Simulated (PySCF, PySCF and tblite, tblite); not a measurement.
# C₆H₁₀S: conformers and averaged spectra, part 3 of 3

PySCF and tblite. Atoms count from 0. Earlier steps stand in the parts before.

## 15. Shieldings, conformer 6: KT3/pcSseg-1 in benzene

The job: settings as JSON, then the geometry in Å.

```
{"job": {"xc": "KT3", "basis": "pcSseg-1", "solvent": "benzene", "kind": "nmr", "pop": false}, "charge": 0, "multiplicity": 1}
S      1.898619     0.300360    -1.196913
C      1.088080    -0.101791     0.412783
C      0.257630    -1.375114     0.304270
C     -1.038214    -1.139952    -0.410552
C     -1.538794     0.061244    -0.642673
C     -0.869448     1.331210    -0.221262
C      0.211790     1.072714     0.824953
H      2.697053    -0.765217    -1.206832
H      1.904693    -0.234990     1.128000
H      0.050358    -1.749434     1.313988
H      0.824300    -2.154222    -0.213906
H     -1.561315    -2.028762    -0.734166
H     -2.469341     0.171152    -1.181555
H     -1.611112     2.029560     0.173655
H     -0.421097     1.800737    -1.103483
H      0.823616     1.966584     0.960636
H     -0.253817     0.827950     1.783147
```

Log:

```text
coarse grid: 14344 points
cycle   1  E = -639.3723719690  dE =  6.618e-01  |g| = 5.196e-01  |ddm| = 3.792e+00
cycle   2  E = -639.2910684735  dE =  8.130e-02  |g| = 7.616e-01  |ddm| = 1.417e+00
cycle   3  E = -639.4487631748  dE = -1.577e-01  |g| = 1.055e-01  |ddm| = 9.273e-01
cycle   4  E = -639.4511896708  dE = -2.426e-03  |g| = 3.270e-02  |ddm| = 1.669e-01
cycle   5  E = -639.4514556828  dE = -2.660e-04  |g| = 8.605e-03  |ddm| = 4.140e-02
cycle   6  E = -639.4514726716  dE = -1.699e-05  |g| = 2.828e-03  |ddm| = 1.005e-02
cycle   7  E = -639.4514744472  dE = -1.776e-06  |g| = 1.152e-03  |ddm| = 3.510e-03
final grid: 132720 points
cycle   8  E = -639.4760313655  dE = -2.305e-04  |g| = 7.310e-03  |ddm| = 5.752e-02
cycle   9  E = -639.4760164612  dE =  1.490e-05  |g| = 8.966e-03  |ddm| = 1.193e-02
cycle  10  E = -639.4760338276  dE = -1.737e-05  |g| = 3.727e-03  |ddm| = 1.200e-02
cycle  11  E = -639.4760373808  dE = -3.553e-06  |g| = 9.846e-04  |ddm| = 3.777e-03
cycle  12  E = -639.4760376417  dE = -2.609e-07  |g| = 1.073e-04  |ddm| = 1.015e-03
cycle  13  E = -639.4760376442  dE = -2.411e-09  |g| = 5.411e-05  |ddm| = 1.888e-04
cycle  14  E = -639.4760376449  dE = -7.537e-10  |g| = 1.154e-05  |ddm| = 6.339e-05
converged SCF energy = -639.4760376449

GIAO shielding tensors (ppm)
atom      isotropic    diamagn.    paramagn.     s11        s22        s33       span
  0 S      558.686    1058.447    -499.761    353.151    513.538    809.369    456.218
  1 C      141.087     249.998    -108.911    120.022    141.073    162.166     42.144
  2 C      143.224     249.006    -105.782    123.036    146.115    160.520     37.484
  3 C       63.356     253.028    -189.671    -35.996     69.607    156.459    192.455
  4 C       60.638     252.743    -192.105    -37.922     63.598    156.238    194.160
  5 C      158.306     248.976     -90.670    145.208    160.660    169.050     23.842
  6 C      153.421     247.148     -93.726    146.807    150.130    163.326     16.519
  7 H       30.010      30.825      -0.815     23.131     27.724     39.174     16.043
  8 H       27.996      31.685      -3.689     22.901     26.859     34.228     11.328
  9 H       28.811      30.299      -1.488     25.463     26.172     34.798      9.334
 10 H       29.649      31.167      -1.518     25.426     29.079     34.441      9.015
 11 H       26.027      30.449      -4.422     23.827     26.632     27.623      3.796
 12 H       25.837      30.154      -4.317     23.638     26.734     27.139      3.500
 13 H       29.661      28.927       0.734     25.293     27.580     36.109     10.816
 14 H       29.150      29.940      -0.790     25.174     28.757     33.519      8.345
 15 H       29.831      30.057      -0.225     25.726     28.020     35.747     10.021
 16 H       29.871      30.956      -1.086     25.635     27.781     36.196     10.560
```

Run time: 32 s. Hardware: 1 thread of Arm Neoverse N1, shared host; peak memory 0.75 GiB.

In short: HOMO -5.51 eV, LUMO -0.47 eV; dipole 1.79 D.

## 16. Single-point energy, conformer 6: B3LYP/def2-SVP in benzene

The job, as its differences from that of step 15:

```diff
@@ -1,2 +1,2 @@
-{"job": {"xc": "KT3", "basis": "pcSseg-1", "solvent": "benzene", "kind": "nmr", "pop": false}, "charge": 0, "multiplicity": 1}
+{"job": {"xc": "B3LYP", "basis": "def2-SVP", "solvent": "benzene", "kind": "sp"}, "charge": 0, "multiplicity": 1}
 S      1.898619     0.300360    -1.196913
```

Log:

```text
coarse grid: 14344 points
cycle   1  E = -632.4246346100  dE =  7.726e-01  |g| = 3.967e-01  |ddm| = 4.359e+00
cycle   2  E = -632.4157221392  dE =  8.912e-03  |g| = 4.543e-01  |ddm| = 1.072e+00
cycle   3  E = -632.4717255915  dE = -5.600e-02  |g| = 5.231e-02  |ddm| = 6.248e-01
cycle   4  E = -632.4722778018  dE = -5.522e-04  |g| = 2.240e-02  |ddm| = 1.219e-01
cycle   5  E = -632.4723941474  dE = -1.163e-04  |g| = 8.226e-03  |ddm| = 3.749e-02
cycle   6  E = -632.4724111154  dE = -1.697e-05  |g| = 1.342e-03  |ddm| = 9.908e-03
cycle   7  E = -632.4724115251  dE = -4.098e-07  |g| = 4.618e-04  |ddm| = 1.899e-03
final grid: 132720 points
cycle   8  E = -632.5571693617  dE = -4.089e-05  |g| = 5.279e-03  |ddm| = 3.882e-02
cycle   9  E = -632.5571641432  dE =  5.219e-06  |g| = 6.950e-03  |ddm| = 1.420e-02
cycle  10  E = -632.5571769433  dE = -1.280e-05  |g| = 6.207e-04  |ddm| = 9.043e-03
cycle  11  E = -632.5571770344  dE = -9.109e-08  |g| = 2.231e-04  |ddm| = 1.121e-03
cycle  12  E = -632.5571770461  dE = -1.169e-08  |g| = 6.072e-05  |ddm| = 2.727e-04
cycle  13  E = -632.5571770468  dE = -7.285e-10  |g| = 3.113e-05  |ddm| = 1.017e-04
converged SCF energy = -632.5571770468
```

It took 16 s on 1 thread of Arm Neoverse N1, shared host; peak memory 0.64 GiB.

Key values: HOMO -6.24 eV, LUMO 0.53 eV; dipole 1.65 D.

## 17. The ensemble: properties at KT3/pcSseg-1 in benzene

The job: settings as JSON, then the geometry in Å.

```
{"job": {"study": "conf", "smiles": "S[C@@H]1CC=CCC1", "search": {"seed": 9657, "n_embed": 90, "ff_keep": 18, "window": 3.0, "nmax": 9, "temps": [150, 200, 250, 298.15, 400], "t_ref": 298.15, "order": 0.0005}, "level": {"nmr": {"xc": "KT3", "basis": "pcSseg-1", "solvent": "benzene"}, "sp": {"xc": "B3LYP", "basis": "def2-SVP", "solvent": "benzene"}}, "kind": "conf"}, "charge": 0, "multiplicity": 1}
S      2.035869    -0.180850    -1.214859
C      0.971447    -0.825668     0.137354
C     -0.319577    -1.410154    -0.423509
C     -1.326168    -0.345237    -0.737836
C     -1.245693     0.897771    -0.291875
C     -0.133721     1.396590     0.577990
C      0.673039     0.246932     1.177726
H      1.076090     0.506505    -1.826975
H      1.585763    -1.614748     0.579292
H     -0.748452    -2.100522     0.311854
H     -0.105248    -1.994305    -1.322534
H     -2.154659    -0.653842    -1.360143
H     -1.998081     1.625650    -0.562946
H     -0.545079     2.016153     1.378446
H      0.523488     2.042173    -0.015072
H      1.605043     0.625576     1.600915
H      0.098941    -0.219994     1.982259
```

Log:

```text
conformer  sym    E(xTB)   E(DFT)   G(298.15 K)  weight  dipole/D
    1     C1      0.000    0.600    0.343   0.1928    1.683
    2     C1      0.596    0.000    0.000   0.3439    1.759
    3     C1      1.200    0.987    0.501   0.1475    1.616
    4     C1      1.203    0.921    0.440   0.1635    1.758
    5     C1      2.074    1.061    0.688   0.1077    1.752
    6     C1      2.216    1.614    1.211   0.0446    1.646

mean shielding (ppm) by class
class atoms           150 K      200 K      250 K   298.15 K      400 K
  0 S  0            566.144     561.08    558.044    556.232    554.136
  1 C  1            141.661     141.42    141.268    141.175    141.065
  2 C  2            144.616     144.56    144.544     144.54    144.534
  3 C  3             63.247     62.872     62.645     62.509     62.353
  4 C  4             60.513     60.556     60.585     60.604     60.626
  5 C  5            157.318    156.503    156.012     155.72    155.386
  6 C  6            149.278    148.806    148.566    148.449    148.354
  7 H  7             29.542     29.663      29.74     29.788     29.845
  8 H  8             28.663      28.63       28.6     28.576     28.543
  9 H  9             28.872     28.942     28.988     29.016     29.051
 10 H  10            29.407     29.434     29.452     29.463     29.477
 11 H  11            26.049     26.027     26.014     26.005     25.996
 12 H  12            25.854     25.865     25.872     25.876     25.881
 13 H  13            29.495     29.469     29.455     29.447     29.438
 14 H  14            29.087      29.13     29.156     29.171      29.19
 15 H  15            30.054     30.078     30.091     30.098     30.105
 16 H  16            29.756     29.759     29.764     29.768     29.775
```

Wall time 5.2 min (1 thread of Arm Neoverse N1, shared host). This counts the runs that the step sums up.

The search (ETKDG, MMFF94s, GFN2-xTB) embedded 90 structures, kept 6 distinct ones after the force field and 6 after xTB; 6 were carried on (window 3.0 kcal/mol at the search's own energies). Energies: B3LYP/def2-SVP in benzene with D3(BJ).

The conformers at 298 K:

| no. | group | mirror pair | ΔE xTB | ΔE DFT | ΔG | weight (%) | μ (D) | H7–S0–C1–C2 (°) | A, B, C (GHz) |
| --- | --- | --- | --- | --- | --- | --- | --- | --- | --- |
| 1 | C1 | no | 0.00 | 0.60 | 0.34 | 19.3 | 1.68 | 64 | 4.59, 1.48, 1.18 |
| 2 | C1 | no | 0.60 | 0.00 | 0.00 | 34.4 | 1.76 | 48 | 3.19, 1.92, 1.67 |
| 3 | C1 | no | 1.20 | 0.99 | 0.50 | 14.8 | 1.62 | -58 | 4.60, 1.48, 1.18 |
| 4 | C1 | no | 1.20 | 0.92 | 0.44 | 16.4 | 1.76 | -178 | 4.60, 1.48, 1.18 |
| 5 | C1 | no | 2.07 | 1.06 | 0.69 | 10.8 | 1.75 | -179 | 3.19, 1.94, 1.68 |
| 6 | C1 | no | 2.22 | 1.61 | 1.21 | 4.5 | 1.65 | -66 | 3.17, 1.95, 1.69 |

Energies in kcal/mol. ΔG holds xTB vibrations and rotation, symmetry numbers and mirror pairs.

Weights (%) by temperature:

| no. | 150 K | 200 K | 250 K | 298 K | 400 K |
| --- | --- | --- | --- | --- | --- |
| 2 | 65.7 | 50.6 | 40.7 | 34.4 | 26.6 |
| 1 | 14.2 | 17.4 | 18.8 | 19.3 | 19.5 |
| 4 | 8.0 | 12.1 | 14.7 | 16.4 | 18.4 |
| 3 | 6.5 | 10.3 | 13.0 | 14.8 | 17.0 |
| 5 | 4.8 | 7.7 | 9.6 | 10.8 | 12.1 |
| 6 | 0.8 | 2.0 | 3.3 | 4.5 | 6.4 |

Other ways of weighting, at the same temperature:

| scheme | 2 | 1 | 4 | 3 | 5 | 6 | mean μ (D) |
| --- | --- | --- | --- | --- | --- | --- | --- |
| DFT free energy | 34 | 19 | 16 | 15 | 11 | 4 | 1.72 |
| DFT energy, symmetry counted | 50 | 18 | 11 | 9 | 8 | 3 | 1.73 |
| DFT energy alone | 50 | 18 | 11 | 9 | 8 | 3 | 1.73 |
| xTB energy, symmetry counted | 22 | 59 | 8 | 8 | 2 | 1 | 1.70 |
| xTB free energy | 14 | 59 | 11 | 11 | 2 | 2 | 1.70 |
| lowest conformer only | 100 | 0 | 0 | 0 | 0 | 0 | 1.76 |
| equal weights | 17 | 17 | 17 | 17 | 17 | 17 | 1.70 |
| conformers found from three starts alone | 0 | 48 | 41 | 0 | 0 | 11 | 1.71 |

Shifts against references run at the same level (¹H TMS 31.75, ¹³C TMS 185.1 ppm of shielding), by class of atoms, at 298 K:

| atoms | environment | no. 2 | no. 1 | no. 4 | average |
| --- | --- | --- | --- | --- | --- |
| C4 | alkene CH | 124.7 | 124.4 | 124.6 | 124.5 |
| C3 | alkene CH | 120.8 | 124.7 | 123.4 | 122.6 |
| C1 | sp3 CH bonded to S | 42.8 | 45.0 | 44.5 | 43.9 |
| C2 | allylic sp3 CH2 | 40.0 | 44.9 | 36.2 | 40.5 |
| C6 | sp3 CH2 in a ring | 34.2 | 41.5 | 41.3 | 36.6 |
| C5 | allylic sp3 CH2 | 25.6 | 33.8 | 32.3 | 29.4 |
| H12 | hydrogen on an alkene CH | 5.93 | 5.83 | 5.86 | 5.88 |
| H11 | hydrogen on an alkene CH | 5.65 | 5.83 | 5.85 | 5.75 |
| H8 | hydrogen on an sp3 CH bonded to S | 3.09 | 2.53 | 3.34 | 3.18 |
| H9 | hydrogen on an allylic sp3 CH2 | 3.03 | 2.74 | 2.42 | 2.74 |
| H14 | hydrogen on an allylic sp3 CH2 | 2.78 | 2.30 | 2.25 | 2.58 |
| H13 | hydrogen on an allylic sp3 CH2 | 2.18 | 2.54 | 2.40 | 2.30 |
| H10 | hydrogen on an allylic sp3 CH2 | 2.41 | 2.15 | 2.14 | 2.29 |
| H16 | hydrogen on an sp3 CH2 in a ring | 1.98 | 2.28 | 1.77 | 1.98 |
| H7 | hydrogen on a thiol sulfur | 2.50 | 1.46 | 1.81 | 1.96 |
| H15 | hydrogen on an sp3 CH2 in a ring | 1.77 | 1.46 | 1.75 | 1.65 |
| S0 | thiol sulfur | 580 (σ) | 519 (σ) | 545 (σ) | 556 (σ) |

Effective distances for nuclear Overhauser effects, ⟨r⁻⁶⟩^(−1/6) over all pairs of two classes (Å): H9···H10 1.76; H13···H14 1.76; H15···H16 1.77; H8···H9 2.41; H11···H12 2.42; H13···H16 2.42; H14···H15 2.42; H8···H16 2.50.

## 18. Shieldings, conformer 1: KT3/pcSseg-1 in benzene

The job: settings as JSON, then the geometry in Å.

```
{"job": {"xc": "KT3", "basis": "pcSseg-1", "solvent": "benzene", "scf": {"max_cycle": 5}, "kind": "nmr", "pop": false}, "charge": 0, "multiplicity": 1}
S      2.656885    -0.411921    -0.954589
C      0.863569    -0.121384    -0.708397
C      0.603890     1.265579    -0.136917
C     -0.836173     1.421327     0.251100
C     -1.670648     0.405281     0.391105
C     -1.276796    -1.023603     0.176255
C      0.242342    -1.187497     0.180400
H      2.985106    -0.346061     0.334742
H      0.450493    -0.194221    -1.717786
H      0.878442     2.030921    -0.866835
H      1.231008     1.426259     0.748168
H     -1.166404     2.435246     0.428091
H     -2.702328     0.577361     0.664189
H     -1.684650    -1.364002    -0.781478
H     -1.720414    -1.649457     0.954258
H      0.620444    -1.068607     1.199222
H      0.518234    -2.183191    -0.171439
```

Log:

```text
final grid: 132720 points
cycle   1  E = -639.3994392257  dE =  6.637e-01  |g| = 5.200e-01  |ddm| = 3.803e+00
cycle   2  E = -639.3252419090  dE =  7.420e-02  |g| = 7.404e-01  |ddm| = 1.402e+00
cycle   3  E = -639.4759646275  dE = -1.507e-01  |g| = 1.146e-01  |ddm| = 9.186e-01
cycle   4  E = -639.4790539733  dE = -3.089e-03  |g| = 3.082e-02  |ddm| = 1.787e-01
cycle   5  E = -639.4792814217  dE = -2.274e-04  |g| = 8.507e-03  |ddm| = 3.808e-02
SCF not converged, last energy = -639.4792814217
```

Run time: 14 s. Hardware: 1 thread of Arm Neoverse N1, shared host; peak memory 0.74 GiB.

Diagnosis: The cap of 5 cycles ended the SCF at a gradient of 8.5e-03. Cure: raise the cap. Numbers from the part that failed are no properties of the molecule.

## 19. Shieldings, conformer 2: KT3/pcSseg-1 in benzene

The job: settings as JSON, then the geometry in Å.

```
{"job": {"xc": "KT3", "basis": "pcSseg-1", "solvent": "benzene", "scf": {"max_cycle": 5}, "kind": "nmr", "pop": false}, "charge": 0, "multiplicity": 1}
S      2.035869    -0.180850    -1.214859
C      0.971447    -0.825668     0.137354
C     -0.319577    -1.410154    -0.423509
C     -1.326168    -0.345237    -0.737836
C     -1.245693     0.897771    -0.291875
C     -0.133721     1.396590     0.577990
C      0.673039     0.246932     1.177726
H      1.076090     0.506505    -1.826975
H      1.585763    -1.614748     0.579292
H     -0.748452    -2.100522     0.311854
H     -0.105248    -1.994305    -1.322534
H     -2.154659    -0.653842    -1.360143
H     -1.998081     1.625650    -0.562946
H     -0.545079     2.016153     1.378446
H      0.523488     2.042173    -0.015072
H      1.605043     0.625576     1.600915
H      0.098941    -0.219994     1.982259
```

Log:

```text
final grid: 132720 points
cycle   1  E = -639.3996593339  dE =  6.649e-01  |g| = 5.169e-01  |ddm| = 3.794e+00
cycle   2  E = -639.3262872208  dE =  7.337e-02  |g| = 7.397e-01  |ddm| = 1.384e+00
cycle   3  E = -639.4752815805  dE = -1.490e-01  |g| = 1.106e-01  |ddm| = 8.962e-01
cycle   4  E = -639.4780364148  dE = -2.755e-03  |g| = 3.102e-02  |ddm| = 1.754e-01
cycle   5  E = -639.4782713914  dE = -2.350e-04  |g| = 8.415e-03  |ddm| = 3.952e-02
SCF not converged, last energy = -639.4782713914
```

Wall time 14 s (1 thread of Arm Neoverse N1, shared host); peak memory 0.74 GiB.

Diagnosis: The cap of 5 cycles ended the SCF at a gradient of 8.4e-03. Cure: raise the cap. Numbers from the part that failed are no properties of the molecule.

## 20. Boltzmann average: properties at KT3/pcSseg-1 in benzene (faulty)

The job: settings as JSON, then the geometry in Å.

```
{"job": {"study": "conf", "smiles": "S[C@@H]1CC=CCC1", "search": {"seed": 9657, "n_embed": 90, "ff_keep": 18, "window": 3.0, "nmax": 9, "temps": [150, 200, 250, 298.15, 400], "t_ref": 298.15, "order": 0.0005}, "level": {"nmr": {"xc": "KT3", "basis": "pcSseg-1", "solvent": "benzene", "scf": {"max_cycle": 5}}, "sp": {"xc": "B3LYP", "basis": "def2-SVP", "solvent": "benzene"}, "change": "too few SCF cycles", "top": 3}, "kind": "conf"}, "charge": 0, "multiplicity": 1}
S      2.656885    -0.411921    -0.954589
C      0.863569    -0.121384    -0.708397
C      0.603890     1.265579    -0.136917
C     -0.836173     1.421327     0.251100
C     -1.670648     0.405281     0.391105
C     -1.276796    -1.023603     0.176255
C      0.242342    -1.187497     0.180400
H      2.985106    -0.346061     0.334742
H      0.450493    -0.194221    -1.717786
H      0.878442     2.030921    -0.866835
H      1.231008     1.426259     0.748168
H     -1.166404     2.435246     0.428091
H     -2.702328     0.577361     0.664189
H     -1.684650    -1.364002    -0.781478
H     -1.720414    -1.649457     0.954258
H      0.620444    -1.068607     1.199222
H      0.518234    -2.183191    -0.171439
```

Log:

```text
no average
```

Wall time 28 s (1 thread of Arm Neoverse N1, shared host). This counts the runs that the step sums up.

No conformer has a converged result at this level, so there is no average. The input was wrong on purpose: too few SCF cycles.

## 21. What came out

The summary covers parts 1 to 3.

| quantity | value |
| --- | --- |
| conformers | 6; the first in weight is no. 2 (C1), 34 % at 298 K |
| root-mean-square dipole | 1.72 D |
| averaged ¹³C shifts (KT3/pcSseg-1 in benzene) | 124.5, 122.6, 43.9, 40.5, 36.6, 29.4 ppm |
| averaged ¹H shifts (KT3/pcSseg-1 in benzene) | 5.88, 5.75, 3.18, 2.74, 2.58, 2.30, 2.29, 1.98, 1.96, 1.65 ppm |
| stages that failed or stayed incomplete | 3 |

**Reading.** Conformer 2 leads with 34 % at 298 K, and its share goes from 66 % at 150 K to 27 % at 400 K. xTB puts no. 1 lowest, DFT no. 2. Among conformers over 5 %, H8 differs by 1.32 ppm, while the average moves by 0.12 ppm from 150 to 400 K. Protons on O, N, S or Se exchange and bind to solvent, so their values hold for the lone molecule only.
